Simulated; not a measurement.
# A free layer of GeSe

Aim: for GeSe, relax the free sheet, then repeat the electronic structure at other levels of theory.

Method: DFT PBE+D3(BJ), scalar-relativistic, plane waves, PAW.

## Step 1: The starting structure

The structure is orthorhombic, space group Pmn2_1 (No. 31). The conventional cell has a = 3.730 Å, b = 30.000 Å, c = 4.158 Å, α = 90.00°, β = 90.00°, γ = 90.00°. Around Ge (site symmetry m) lie 3 Se at 2.53 to 2.62 Å. Se (site symmetry m) is surrounded by 3 Ge at 2.53 to 2.62 Å.

Structure file:

```cif
data_structure
_symmetry_space_group_name_H-M 'P 1'
_symmetry_Int_Tables_number 1
_cell_length_a 4.1580
_cell_length_b 3.7296
_cell_length_c 30.0000
_cell_angle_alpha 90.000
_cell_angle_beta 90.000
_cell_angle_gamma 90.000
_cell_volume 465.23
loop_
_atom_site_label
_atom_site_type_symbol
_atom_site_fract_x
_atom_site_fract_y
_atom_site_fract_z
_atom_site_occupancy
Ge1 Ge 0.06000 0.25000 0.54620 1
Ge2 Ge 0.56000 0.75000 0.45380 1
Se1 Se 0.50000 0.75000 0.53780 1
Se2 Se 0.00000 0.25000 0.46220 1
```

## Step 2: Quick check of gap and forces


The input, input.yaml:

```yaml
crystal:
  lattice:
    - [4.158, 0.0, 0.0]
    - [0.0, 3.7296, 0.0]
    - [0.0, 0.0, 30.0]
  atoms:
    - { symbol: Ge, position: [0.06, 0.25, 0.5462] }
    - { symbol: Ge, position: [0.56, 0.75, 0.4538] }
    - { symbol: Se, position: [0.5, 0.75, 0.5378] }
    - { symbol: Se, position: [0.0, 0.25, 0.4622] }
  periodic: [true, true, false]
basis:
  ecutwfc: 420
kpoints:
  mp_grid: { grid: [4, 6, 1] }
hamiltonian:
  xc: pbe
  dispersion: d3bj
scf:
  occupations: { method: gaussian, width: 0.1 }
output:
  forces: true
  stress: true
  eigenvalues: true
```

Launch:

```sh
> dft run input.yaml --threads 2 --pin off --max-ram 5120MiB --backend cpu --events-out ev --progress --plain --runs-dir out
```

The log of the run:

```text
[... 32 lines left out ...]
SCF 1 converged in 7 iterations: F = -19529.633213 eV  dr2 = 1.69e-8
SCF converged after 7 iterations
Free energy (F): -19529.633213 eV
Harris-Foulkes:  -19529.633213 eV  (|F-HF|=2.02e-8)
Internal energy: -19529.633213 eV  (E = F + TS)
E sigma→0 (E₀):  -19529.633213 eV
Fermi energy:    -3.913019 eV
--- Per-component energies (eV) ---
  E_band       = -1811.939313
  E_kinetic    = 457.604353
  E_local      = -134432.558427  (includes V_loc(G=0)·N_el)
  E_nonlocal   = -363.142720
  E_hartree    = 66510.221626
  E_xc         = -359.766569
  E_vxc        = -325.278559  (∫ρ·V_xc dr)
  E_paw        = -7852.068115  (= ΣΔE_a)
  E_vpaw       = -169.023705  (= ΣTr[D̂ρ^β])
  E_aug_tail   = -0.000564  (compensation charges beyond the density's cutoff)
  E_ewald      = 56511.025603
  E_disp       = -0.948400  (pairwise vdW)
  E_smearing   = -0.000000  (= −TS)
  E_closure    = -0.000000  (closes the sum)
  Σ components = -19529.633213   (vs F -19529.633213, Δ=0.00e0)
--- Forces (eV/Å), atoms counted from 1 ---
  atom   1  Ge     0.19451108    -0.00000000    -0.09959295
  atom   2  Ge     0.19451108    -0.00000000     0.09959295
  atom   3  Se    -0.19450919     0.00000000     0.18094037
  atom   4  Se    -0.19450919     0.00000000    -0.18094037
  max |Σ_I F_I| component: 3.78e-6 eV/Å
--- 2D stress c σ (N/m, compression-positive) ---
        2.382485      -0.000000       0.000000
       -0.000000       4.426327       0.000000
        0.000000       0.000000       0.000000
  P = ½ c Tr σ = 3.4044 N/m
--- Band table (eV; the first three rows and the last of 12) ---
  k-point 0: bands = ["-51.8230", "-51.8229", "-51.8227", "-51.8224", "-51.8057", "-51.8051", "-51.7891", "-51.7885", "-51.7875", "-51.7869", "-28.8074", "-28.8041", "-28.8038", "-28.8023", "-28.7845", "-28.7756", "-28.7677", "-28.7640", "-28.7606", "-28.7560", "-18.8781", "-17.1212", "-11.7949", "-9.4446", "-8.8505", "-8.3348", "-7.3062", "-6.5735", "-5.7242", "-4.3442", "-3.4818", "-0.9701 (-0.9701°)", "-0.6035 (-0.6048°)", "-0.0892 (-0.0893°)", "0.0217", "0.2212"]
  k-point 1: bands = ["-51.8231", "-51.8228", "-51.8226", "-51.8223", "-51.8057", "-51.8051", "-51.7891", "-51.7886", "-51.7874", "-51.7869", "-28.8057", "-28.8053", "-28.8030", "-28.8019", "-28.7836", "-28.7758", "-28.7684", "-28.7653", "-28.7597", "-28.7557", "-18.6642", "-17.0210", "-12.1832", "-10.1270", "-8.6223", "-8.0927", "-7.3619", "-6.3970", "-5.5466", "-4.5798", "-3.2585", "-1.3381 (-1.3381°)", "-0.7301 (-0.7301°)", "-0.2951 (-0.2964°)", "-0.1164", "0.3206"]
  k-point 2: bands = ["-51.8231", "-51.8230", "-51.8224", "-51.8221", "-51.8056", "-51.8052", "-51.7891", "-51.7888", "-51.7871", "-51.7868", "-28.8081", "-28.8077", "-28.7994", "-28.7980", "-28.7814", "-28.7769", "-28.7694", "-28.7678", "-28.7574", "-28.7552", "-18.0738", "-16.9282", "-12.8388", "-11.5300", "-7.9587", "-7.4367", "-6.9768", "-6.0608", "-5.3146", "-5.0011", "-3.1388", "-2.5091", "-2.4092", "-1.3979", "-1.1367", "-0.0024"]
  k-point 11: bands = ["-51.8231", "-51.8231", "-51.8221", "-51.8221", "-51.8053", "-51.8053", "-51.7890", "-51.7890", "-51.7868", "-51.7868", "-28.8135", "-28.8135", "-28.7956", "-28.7956", "-28.7766", "-28.7766", "-28.7690", "-28.7690", "-28.7557", "-28.7557", "-16.9784", "-16.9784", "-11.8164", "-11.8164", "-9.8026", "-9.8026", "-8.2952", "-8.2952", "-6.2490", "-6.2490", "-0.9996", "-0.9996", "0.4577", "0.4577", "1.1251", "1.1251"]
  ° read free of the cell's end (the report's vacuum.weakly_bound_levels)
```


From the log: gap on the mesh 0.86 eV; ionisation potential 4.34 eV; electron affinity 3.48 eV.

Largest force 0.27 eV/Å, gap on this mesh 0.86 eV. The next run takes a mesh of 8×8×1.

(Part 1 of 3 ends here.)

Run times: 4 timed runs behind this (inputs of 4 atoms; 1 unconverged or failed) lasted 8.5 s to 32 min of wall time each, on 2 threads of Intel Xeon Platinum 8259CL (Skylake/Cascade Lake). Among them: PBE+D3(BJ) single point, 8.5 s; PBE+D3(BJ) cell relaxation (2 runs), 85 s to 3.7 min each. Each time covers all that its run computed. The hosts were shared, so the times are rough. The program was a development build.
